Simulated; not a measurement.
# Ti2Ga: from a guess to a relaxed structure, part 3 of 4

Aim: relax a trial structure of Ti2Ga and see where it ends.

DFT PBE, scalar-relativistic, plane waves, PAW. The steps go on from the part before.

### Step 4. Spin check on a coarse mesh

input.yaml reads:

```yaml
crystal:
  lattice:
    - [4.4672315579, 0.0, 0.0]
    - [-2.2336157789, 3.8687360137, 0.0]
    - [0.0, 0.0, 7.8542383358]
  atoms:
    - { symbol: Ti, position: [0.3333333333, 0.6666666667, 0.6619792529], spin: 1.0 }
    - { symbol: Ti, position: [0.3333333333, 0.6666666667, 0.3380207471], spin: 1.0 }
    - { symbol: Ti, position: [0.6666666667, 0.3333333333, 0.3380207471], spin: 1.0 }
    - { symbol: Ti, position: [0.6666666667, 0.3333333333, 0.6619792529], spin: 1.0 }
    - { symbol: Ga, position: [0.3333333333, 0.6666666667, 0.0] }
    - { symbol: Ga, position: [0.6666666667, 0.3333333333, 0.0] }
basis:
  ecutwfc: 420
kpoints:
  mp_grid: { grid: [6, 6, 2] }
hamiltonian:
  xc: pbe
scf:
  occupations: { method: gaussian, width: 0.1 }
  lower_state_search: "off"
output:
  forces: true
  stress: true
  eigenvalues: true
  populations: true
magnetization:
  spin_polarized: true
```

On the command line:

```bash
$ dft run input.yaml --threads 1 --pin off --max-ram 2560MiB --backend cpu --events-out ev --progress --plain --runs-dir out
```

What it wrote, cut to the lines that bear on the results:

```text
[...]
SCF converged after 17 iterations
Magnetization: 5.4818 μB (39.7409 up, 34.2591 down)
Absolute magnetization: 5.6195 μB (∫|ρ↑−ρ↓|, with the PAW one-centre terms)
Spin contamination: 0.0625 ħ² per cell (⟨S²⟩ above its minimum at these occupations)
[...]
       -0.000000      -0.000000       1.414963
  P = ⅓ Tr σ = 1.9832 GPa (19.832 kbar)
--- Band table (eV; the first three rows and the last of 28) ---
[...]
--- Löwdin populations: 6 sites ---
  site symbol       q [e]    m [muB]
     0     Ti     11.6856     1.3589
     1     Ti     11.6856     1.3589
     2     Ti     11.6856     1.3589
     3     Ti     11.6856     1.3589
     4     Ga     13.4504    -0.0123
     5     Ga     13.4504    -0.0123
  spilling = 0.004819 (of n_electrons = 74.000000)
```

Wall time 26 s (1 thread of Intel Xeon Platinum 8259CL at 2.50GHz (Skylake/Cascade Lake), shared host); peak memory 0.52 GiB.

By site:

```
atom  moment in the atom's sphere (μB)  Löwdin electrons
 Ti1                              1.00             11.69
 Ti2                              1.00             11.69
 Ti3                              1.00             11.69
 Ti4                              1.00             11.69
 Ga5                             -0.01             13.45
 Ga6                             -0.01             13.45
```

The Löwdin counts miss 0.36 of the 74 electrons, which the atomic orbitals do not span, so they are no charges.

The same cell is solved with trial moments on Ti. The largest site moment that stays is 1.00 μB and the cell's total 5.48 μB. The workflow keeps spin only above 0.25 μB on a site, so spin is kept from here on.

### Step 5. Relaxation on the finer mesh

The end of the coarse run is made exact in the group found at a tolerance of 0.06 Å and reduced to its primitive cell.

input.yaml reads:

```yaml
crystal:
  lattice:
    - [4.4672315579, 0.0, 0.0]
    - [-2.2336157789, 3.8687360137, 0.0]
    - [0.0, 0.0, 7.8542383358]
  atoms:
    - { symbol: Ti, position: [0.3333333333, 0.6666666667, 0.6619792529], spin: 1.1 }
    - { symbol: Ti, position: [0.3333333333, 0.6666666667, 0.3380207471], spin: 1.1 }
    - { symbol: Ti, position: [0.6666666667, 0.3333333333, 0.3380207471], spin: 1.1 }
    - { symbol: Ti, position: [0.6666666667, 0.3333333333, 0.6619792529], spin: 1.1 }
    - { symbol: Ga, position: [0.3333333333, 0.6666666667, 0.0] }
    - { symbol: Ga, position: [0.6666666667, 0.3333333333, 0.0] }
basis:
  ecutwfc: 420
kpoints:
  mp_grid: { grid: [12, 12, 6] }
hamiltonian:
  xc: pbe
scf:
  occupations: { method: gaussian, width: 0.1 }
output:
  forces: true
  stress: true
  eigenvalues: true
  populations: true
magnetization:
  spin_polarized: true
relax:
  adjacent_minimum: "off"
  f_tol: 0.01
  max_steps: 80
  cell: { stress_tol: 0.05 }
```

On the command line:

```bash
$ dft run input.yaml --threads 1 --pin off --max-ram 2560MiB --backend cpu --events-out ev --progress --plain --runs-dir out
```

What it wrote:

```text
Warning: RAYON_NUM_THREADS=1 ignored (pool sized by the plan → 1); use --threads N
Engine: dft, x86_64-unknown-linux-gnu
Pseudopotentials: kind: paw
Pseudopotential: Ti, paw, valence charge 12, recommended cutoff 420 eV (normal), Ti.paw
Pseudopotential: Ga, paw, valence charge 13, recommended cutoff 420 eV (normal), Ga.paw
Functional definition: PBE
  parameter kappa = 0.804
  parameter beta = 0.06672455060314922
  exchange = pbe_x(kappa = kappa, mu = beta*pi^2/3)
  correlation = pbe_c(beta = beta)
Crystal: 6 atoms, lattice volume = 135.741 Å³
Basis set: ecut = 420 eV, 2637 PW (Γ), exchange–correlation on 60×60×108 points (8 copies of the dense FFT grid, shifted against one another)
Bands: 48, of which v1, the nominal top of the filled ones, is band 37 counted from 1 (36 counted from 0)
Symmetry: 24 space group operations
Space group: P6/mmm (ITA 191), of the structure as read, at distance tolerance 5.1e-5 Å
Magnetic group: BNS 191.233 (UNI 1463), of the structure as read, at distance tolerance 5.1e-5 Å
k-points: 76 of 864
Non-local potential: Ti, projectors of the file, l = 0: 3, l = 1: 2, l = 2: 3, l = 3: 1
Non-local potential: Ga, projectors of the file, l = 0: 2, l = 1: 2, l = 2: 3, l = 3: 1
PAW form: soft (Blöchl's): semilocal exchange-correlation on the pseudo side does not see the compensation charge
PAW one-centre angular grid: Ti, 590 points (default); XC on 64 Gauss nodes
PAW one-centre angular grid: Ga, 590 points (default); XC on 64 Gauss nodes
Initial density: superposition of atomic densities (chi_scale 0.1, normalization cell)
Starting moments: Σ|m| = 4.4 μB on 4 of 6 sites
Initial wavefunctions: pseudopotential atomic-orbital guess
Functional: x = pbe(κ = 0.804, μ = 0.2195149727645171), c = pbe(β = 0.06672455060314922)
SCF iter   1: F=—  HF=-17557.396062 eV  |F-HF|=—  |Δ(HF+E_count)|=         —  Δρ=2.10e-2 (↑2.10e-2 ↓1.67e-2)  dr2=4.09e0  dr2_m=1.81e-1  M=3.993 μB ∫|m|=4.134 μB  β_m=0.30  ethr=3.10e-3  ⟨swp⟩=5.9  Hψ=28504  notcnv=0
Mixer restart at iter 1: flushing history
preconditioner: auto → Kerker (q_TF=auto, 2.466 Å⁻¹)  [metal: Δε(μ)=0.001 eV  Ē_g=9.031 eV  σ=0.100 eV  W_gap=0.01  n_scr=36 (ndim 8)  ℏωp=20.7 eV  f_vac=0.000  D(μ)=9.17/eV (n_scr^D=98)]
spin=Collinear: Kerker preconditioning applied to the charge; magnetization (m = ρ↑ − ρ↓) channel mixes plain (no charge-response kernel on spin).
SCF iter   2: F=—  HF=-17558.036900 eV  |F-HF|=—  |Δ(HF+E_count)|=   6.41e-1  Δρ=1.59e-2 (↑1.59e-2 ↓1.33e-2)  dr2=3.20e0  dr2_m=9.32e-2  M=4.138 μB ∫|m|=4.264 μB  β_m=0.65  ethr=3.10e-3  ⟨swp⟩=1.4  Hψ=8697  notcnv=0  defer=25
SCF iter   3: F=—  HF=-17558.746744 eV  |F-HF|=—  |Δ(HF+E_count)|=   7.10e-1  Δρ=6.60e-3 (↑6.60e-3 ↓5.31e-3)  dr2=6.21e-1  dr2_m=1.03e-2  M=4.742 μB ∫|m|=4.835 μB  β_m=0.62  ethr=3.10e-3  ⟨swp⟩=2.7  Hψ=10340  notcnv=0  defer=485
SCF iter   4: F=—  HF=-17558.489183 eV  |F-HF|=—  |Δ(HF+E_count)|=   2.58e-1  Δρ=4.89e-3 (↑3.74e-3 ↓4.89e-3)  dr2=6.73e-2  dr2_m=1.27e-2  M=5.053 μB ∫|m|=5.143 μB  β_m=0.67  ethr=8.39e-4  ⟨swp⟩=2.8  Hψ=13208  notcnv=0  defer=558
SCF iter   5: F=—  HF=-17558.678420 eV  |F-HF|=—  |Δ(HF+E_count)|=         —  Δρ=4.25e-3 (↑4.17e-3 ↓4.25e-3)  dr2=2.39e-2  dr2_m=2.00e-2  M=5.385 μB ∫|m|=5.476 μB  β_m=0.67  ethr=9.10e-5  ⟨swp⟩=2.0  Hψ=11609  notcnv=0  defer=557
Mixer restart at iter 5: flushing history
SCF iter   6: F=—  HF=-17558.683527 eV  |F-HF|=—  |Δ(HF+E_count)|=   5.11e-3  Δρ=2.27e-3 (↑1.88e-3 ↓2.27e-3)  dr2=1.32e-2  dr2_m=4.26e-3  M=5.447 μB ∫|m|=5.542 μB  β_m=0.83  ethr=3.24e-5  ⟨swp⟩=1.0  Hψ=7301  notcnv=0  defer=557
SCF iter   7: F=—  HF=-17558.687326 eV  |F-HF|=—  |Δ(HF+E_count)|=   3.80e-3  Δρ=9.15e-4 (↑9.15e-4 ↓5.92e-4)  dr2=4.31e-3  dr2_m=3.01e-4  M=5.526 μB ∫|m|=5.626 μB  β_m=0.79  ethr=1.78e-5  ⟨swp⟩=2.0  Hψ=10479  notcnv=0  defer=557
SCF iter   8: F=—  HF=-17558.687351 eV  |F-HF|=—  |Δ(HF+E_count)|=   2.58e-5  Δρ=3.19e-4 (↑2.74e-4 ↓3.19e-4)  dr2=1.44e-3  dr2_m=6.91e-6  M=5.545 μB ∫|m|=5.646 μB  β_m=0.89  ethr=5.83e-6  ⟨swp⟩=2.1  Hψ=10783  notcnv=0  defer=533
SCF iter   9: F=—  HF=-17558.687710 eV  |F-HF|=—  |Δ(HF+E_count)|=   3.59e-4  Δρ=2.42e-4 (↑2.42e-4 ↓2.13e-4)  dr2=4.78e-4  dr2_m=1.17e-5  M=5.555 μB ∫|m|=5.657 μB  β_m=0.79  ethr=1.95e-6  ⟨swp⟩=2.0  Hψ=10482  notcnv=0  defer=533
SCF iter  10: F=—  HF=-17558.687660 eV  |F-HF|=—  |Δ(HF+E_count)|=   5.00e-5  Δρ=6.19e-5 (↑4.53e-5 ↓6.19e-5)  dr2=7.52e-5  dr2_m=1.05e-6  M=5.557 μB ∫|m|=5.659 μB  β_m=0.87  ethr=6.46e-7  ⟨swp⟩=2.0  Hψ=10253  notcnv=0  defer=533
SCF iter  11: F=—  HF=-17558.687685 eV  |F-HF|=—  |Δ(HF+E_count)|=   2.49e-5  Δρ=5.15e-5 (↑5.15e-5 ↓2.88e-5)  dr2=7.67e-6  dr2_m=1.22e-6  M=5.554 μB ∫|m|=5.655 μB  β_m=0.94  ethr=1.02e-7  ⟨swp⟩=2.0  Hψ=8923  notcnv=0  defer=533
SCF iter  12: F=—  HF=-17558.687687 eV  |F-HF|=—  |Δ(HF+E_count)|=   2.29e-6  Δρ=1.08e-5 (↑9.64e-6 ↓1.08e-5)  dr2=1.45e-6  dr2_m=2.26e-8  M=5.552 μB ∫|m|=5.653 μB  β_m=0.97  ethr=1.04e-8  ⟨swp⟩=2.2  Hψ=10677  notcnv=0  defer=533
SCF iter  13: F=—  HF=-17558.687688 eV  |F-HF|=—  |Δ(HF+E_count)|=   3.00e-7  Δρ=6.19e-6 (↑6.19e-6 ↓4.09e-6)  dr2=3.37e-7  dr2_m=7.52e-9  M=5.551 μB ∫|m|=5.652 μB  β_m=0.98  ethr=1.95e-9  ⟨swp⟩=2.0  Hψ=8848  notcnv=0  defer=533
SCF iter  14: F=-17558.687688 eV  HF=-17558.687688 eV  |F-HF|=3.05e-9  |Δ(HF+E_count)|=   1.11e-8  Δρ=2.01e-6 (↑1.90e-6 ↓2.01e-6)  dr2=1.17e-8  dr2_m=2.61e-9  M=5.551 μB ∫|m|=5.652 μB  ethr=1.35e-10  ⟨swp⟩=9.8  Hψ=29442  notcnv=0
SCF 1 converged in 14 iterations: F = -17558.687688 eV  dr2 = 1.17e-8
relax step   1: F+E_penalty+E_count = -17558.68768757 eV  Δ(F+E_penalty+E_count) = +0.000e0 eV  max|allowed force component| = 8.265e-2 eV/Å  Δτ_max = 0.0000 Å  P = +1.908 GPa  Ω = 135.741 Å³  (14 SCF iters, dr2 threshold 1.00e-7 eV, accepted)
[... 18 lines left out ...]
relax step   2: F+E_penalty+E_count = -17558.72242353 eV  Δ(F+E_penalty+E_count) = -3.474e-2 eV  max|allowed force component| = 2.434e-2 eV/Å  Δτ_max = 0.0043 Å  P = +0.448 GPa  Ω = 140.059 Å³  energy of the carried Pulay correction = -6.629e-4 eV  (9 SCF iters, dr2 threshold 6.00e-7 eV, accepted)
[... 15 lines left out ...]
relax step   3: F+E_penalty+E_count = -17558.72585384 eV  Δ(F+E_penalty+E_count) = -3.430e-3 eV  max|allowed force component| = 5.930e-3 eV/Å  Δτ_max = 0.0023 Å  P = +0.050 GPa  Ω = 141.626 Å³  energy of the carried Pulay correction = -8.984e-4 eV  (8 SCF iters, dr2 threshold 6.00e-7 eV, accepted)
[... 13 lines left out ...]
relax step   4: F+E_penalty+E_count = -17558.72586153 eV  Δ(F+E_penalty+E_count) = -7.687e-6 eV  max|allowed force component| = 1.625e-3 eV/Å  Δτ_max = 0.0006 Å  P = -0.005 GPa  Ω = 141.777 Å³  energy of the carried Pulay correction = -9.211e-4 eV  (8 SCF iters, dr2 threshold 2.16e-8 eV, accepted)
[... 16 lines left out ...]
relax step   5: F+E_penalty+E_count = -17558.72667240 eV  Δ(F+E_penalty+E_count) = -8.109e-4 eV  max|allowed force component| = 1.597e-3 eV/Å  Δτ_max = 0.0000 Å  P = -0.009 GPa  Ω = 141.777 Å³  stress off target by 1.74e-2 GPa  SCF on the basis re-selected at this cell (its energy is not comparable with the rows above)  (10 SCF iters)
basis re-selected at this cell: Δ(F+E_penalty+E_count) = -8.109e-4 eV, ΔP = -0.004 GPa vs the last step (what re-selecting the basis moved, of the pressure what is left beyond the Pulay correction that the steps carried, after the strain that the cell walked since its last selection, with what the two solves' SCF thresholds leave and, on support functions, any second-order correction that the steps lacked; it is no measure of the basis error at this ecutwfc). The dense FFT grid was sized anew with the basis: this SCF ran on 32×32×54 points, the steps before it on 30×30×54, so part of this shift can come from that change (see relax.cell in the input reference). This SCF's stress stands 1.74e-2 GPa from its target on what of the cell is left free (relax.cell.stress_tol is 5.00e-2 GPa) and its largest allowed force component is 1.60e-3 eV/Å (relax.f_tol is 1.00e-2 eV/Å): within both
an SCF from antiferromagnetic starting moments (1.13, -1.13, -1.13, 1.13, 0.00, 0.00 Bohr magnetons, atom by atom) was not made, so that it is not known whether that order lies lower: the deck asks for what bars it, or types moments that do (magnetization.spin_polarized, in the input reference, names some of the keys), or the run goes by scf.lower_state_search: light, the default, which as a rule tries one only behind a close that has lost an order of both signs, or on which an open d or half-filled 4f shell of a PAW file has lost a moment that was set nearer to Hund's than to what is left; or, under a Hubbard U, one that names an f shell that the input leaves bare beside given moments, or a larger moment for a shell of low spin that is given one. standard, with a start from the atoms, tries one behind each close (in a relaxation, ahead of its steps or at their end). To set out from that order, type those moments (crystal.atoms[].spin; where shells were raised to Hund's moment, beside crystal.symmetry.detect: false) under scf.lower_state_search: light. The bands of the close that named these starting moments, or of the one ahead of a search that led to it (under cold or Methfessel-Paxton smearing those of the Gaussian ahead of it) read a cost of +25.36 meV for the turn to them, carried on from a small turn (+25.36 by the pairs of d shells alone)
SCF converged after 10 iterations
Magnetization: 5.7526 μB (39.8763 up, 34.1237 down)
Absolute magnetization: 5.8520 μB (∫|ρ↑−ρ↓|, with the PAW one-centre terms)
Spin contamination: 0.0590 ħ² per cell (⟨S²⟩ above its minimum at these occupations)
Per-site moments (μB) at R_I (Å): [(1.0417824532267383, 1.060759836537075), (1.0417824532267397, 1.060759836537075), (1.0417824532267392, 1.060759836537075), (1.0417824532267397, 1.060759836537075), (-0.0015774424364957335, 1.0840882683694617), (-0.001577442436495837, 1.0840882683694617)]
Free energy (F): -17558.726672 eV
Harris-Foulkes:  -17558.726672 eV  (|F-HF|=7.28e-12)
Internal energy: -17558.697978 eV  (E = F + TS)
E sigma→0 (E₀):  -17558.712325 eV
Entropy (-TS):   -0.028694 eV (-4.782 meV/atom)
Fermi energy:    8.009700 eV
--- Per-component energies (eV) ---
  E_band       = -976.471143
  E_kinetic    = 1321.312524
  E_local      = -8779.988676  (includes V_loc(G=0)·N_el)
  E_nonlocal   = 888.483697
  E_hartree    = 3848.932464
  E_xc         = -524.087617
  E_vxc        = -598.085303  (∫ρ·V_xc dr)
  E_paw        = -8168.589135  (= ΣΔE_a)
  E_vpaw       = -1506.058685  (= ΣTr[D̂ρ^β])
  E_aug_tail   = 0.000205  (compensation charges beyond the density's cutoff)
  E_ewald      = -6144.761440
  E_smearing   = -0.028694  (= −TS)
  E_closure    = 0.000000  (closes the sum)
  Σ components = -17558.726672   (vs F -17558.726672, Δ=0.00e0)
--- Forces (eV/Å), atoms counted from 1 ---
  atom   1  Ti     0.00000000     0.00000000     0.00159738
  atom   2  Ti     0.00000000     0.00000000    -0.00159738
  atom   3  Ti    -0.00000000    -0.00000000    -0.00159738
  atom   4  Ti    -0.00000000    -0.00000000     0.00159738
  atom   5  Ga    -0.00000000    -0.00000000     0.00000000
  atom   6  Ga     0.00000000     0.00000000    -0.00000000
  max |Σ_I F_I| component: 2.78e-17 eV/Å
--- Stress (GPa, compression-positive) ---
       -0.005155      -0.000000       0.000000
       -0.000000      -0.005155       0.000000
       -0.000000       0.000000      -0.017391
  P = ⅓ Tr σ = -0.0092 GPa (-0.092 kbar)
--- Band table (eV; the first three rows and the last of 152) ---
  k-point 0 ↑: bands = ["-49.0133", "-48.9331", "-48.8179", "-48.7423", "-25.5674", "-25.5674", "-25.4989", "-25.4989", "-25.4508", "-25.2765", "-24.9833", "-24.9833", "-24.9316", "-24.9316", "-24.9275", "-24.7922", "-6.6047", "-6.5601", "-6.5601", "-6.5150", "-6.5150", "-6.4258", "-6.4258", "-6.3776", "-6.3579", "-6.3579", "-0.3863", "4.2851", "4.4904", "6.6907", "6.8112", "6.8112", "6.9258", "7.0622", "7.7013", "7.7013", "7.8495", "7.8495", "8.1535", "8.1535", "8.5542", "8.5542", "9.2857", "9.2857", "9.3439", "9.3439", "9.6566", "9.6566"]
[... 3 lines left out ...]
--- Relaxed structure (4 steps of the walk, 4 accepted, 1 SCFs on fresh bases) ---
  F+E_penalty+E_count = -17558.72667240 eV   max|allowed force component| = 1.597e-3 eV/Å   (the final SCF, on the basis selected at the relaxed cell)
  cell:  # Å, volume = 141.7773 Å³
    - [4.5519902077703565, -2.9415139169032664e-11, -1.1160504124427872e-33]
    - [-2.275995103859704, 3.942139157721842, 2.64348012195038e-35]
    - [-2.1584505756191356e-33, -1.1773366776104376e-33, 7.900844891373288]
  atoms:
    - { symbol: Ti, position: [0.33333333333333326, 0.6666666666666667, 0.6627382281908502] }
    - { symbol: Ti, position: [0.33333333333333326, 0.6666666666666667, 0.3372617718091501] }
    - { symbol: Ti, position: [0.6666666666666666, 0.3333333333333333, 0.3372617718091501] }
    - { symbol: Ti, position: [0.6666666666666666, 0.3333333333333333, 0.6627382281908502] }
    - { symbol: Ga, position: [0.33333333333333326, 0.6666666666666667, 2.7608079259414837e-20] }
    - { symbol: Ga, position: [0.6666666666666666, 0.3333333333333333, 2.7608079259414716e-20] }
--- Löwdin populations: 6 sites ---
  site symbol       q [e]    m [muB]
     0     Ti     11.6729     1.4170
     1     Ti     11.6729     1.4170
     2     Ti     11.6729     1.4170
     3     Ti     11.6729     1.4170
     4     Ga     13.4677     0.0012
     5     Ga     13.4677     0.0012
  spilling = 0.005043 (of n_electrons = 74.000000)
```

Wall time 9.3 min (1 thread of Intel Xeon Platinum 8259CL at 2.50GHz (Skylake/Cascade Lake), shared host); peak memory 1 GiB.

Relaxation path:

| step | E - E(step 1) (eV/cell) | largest force component (eV/Å) | pressure (GPa) | volume (Å³) |
| --- | --- | --- | --- | --- |
| 1 | 0.0000 | 0.0826 | 1.91 | 135.74 |
| 2 | -0.0347 | 0.0243 | 0.45 | 140.06 |
| 3 | -0.0382 | 0.0059 | 0.05 | 141.63 |
| 4 | -0.0382 | 0.0016 | 0.00 | 141.78 |
| 5 | -0.0390 | 0.0016 | -0.01 | 141.78 |

Step 1 is the start. Step 5 repeats the geometry before it on a plane-wave basis chosen anew for that cell, so its energy need not be comparable with the rows above.

|  | before | after | change |
| --- | --- | --- | --- |
| a (Å) | 4.467 | 4.552 | +1.9 % |
| b (Å) | 4.467 | 4.552 | +1.9 % |
| c (Å) | 7.854 | 7.901 | +0.6 % |
| volume (Å³/atom) | 22.62 | 23.63 | +4.4 % |
| shortest distance (Å) | 2.544 | 2.572 | +1.1 % |
| space group (0.01 Å) | P6/mmm | P6/mmm | same |

The run keeps the 24 symmetry operations of the start, so it could not have lowered the symmetry.

Site by site:

```
atom  moment in the atom's sphere (μB)  Löwdin electrons
 Ti1                              1.04             11.67
 Ti2                              1.04             11.67
 Ti3                              1.04             11.67
 Ti4                              1.04             11.67
 Ga5                              0.00             13.47
 Ga6                              0.00             13.47
```

The Löwdin counts miss 0.37 of the 74 electrons, which the atomic orbitals do not span, so they are no charges.

(Continued in part 4 of 4.)
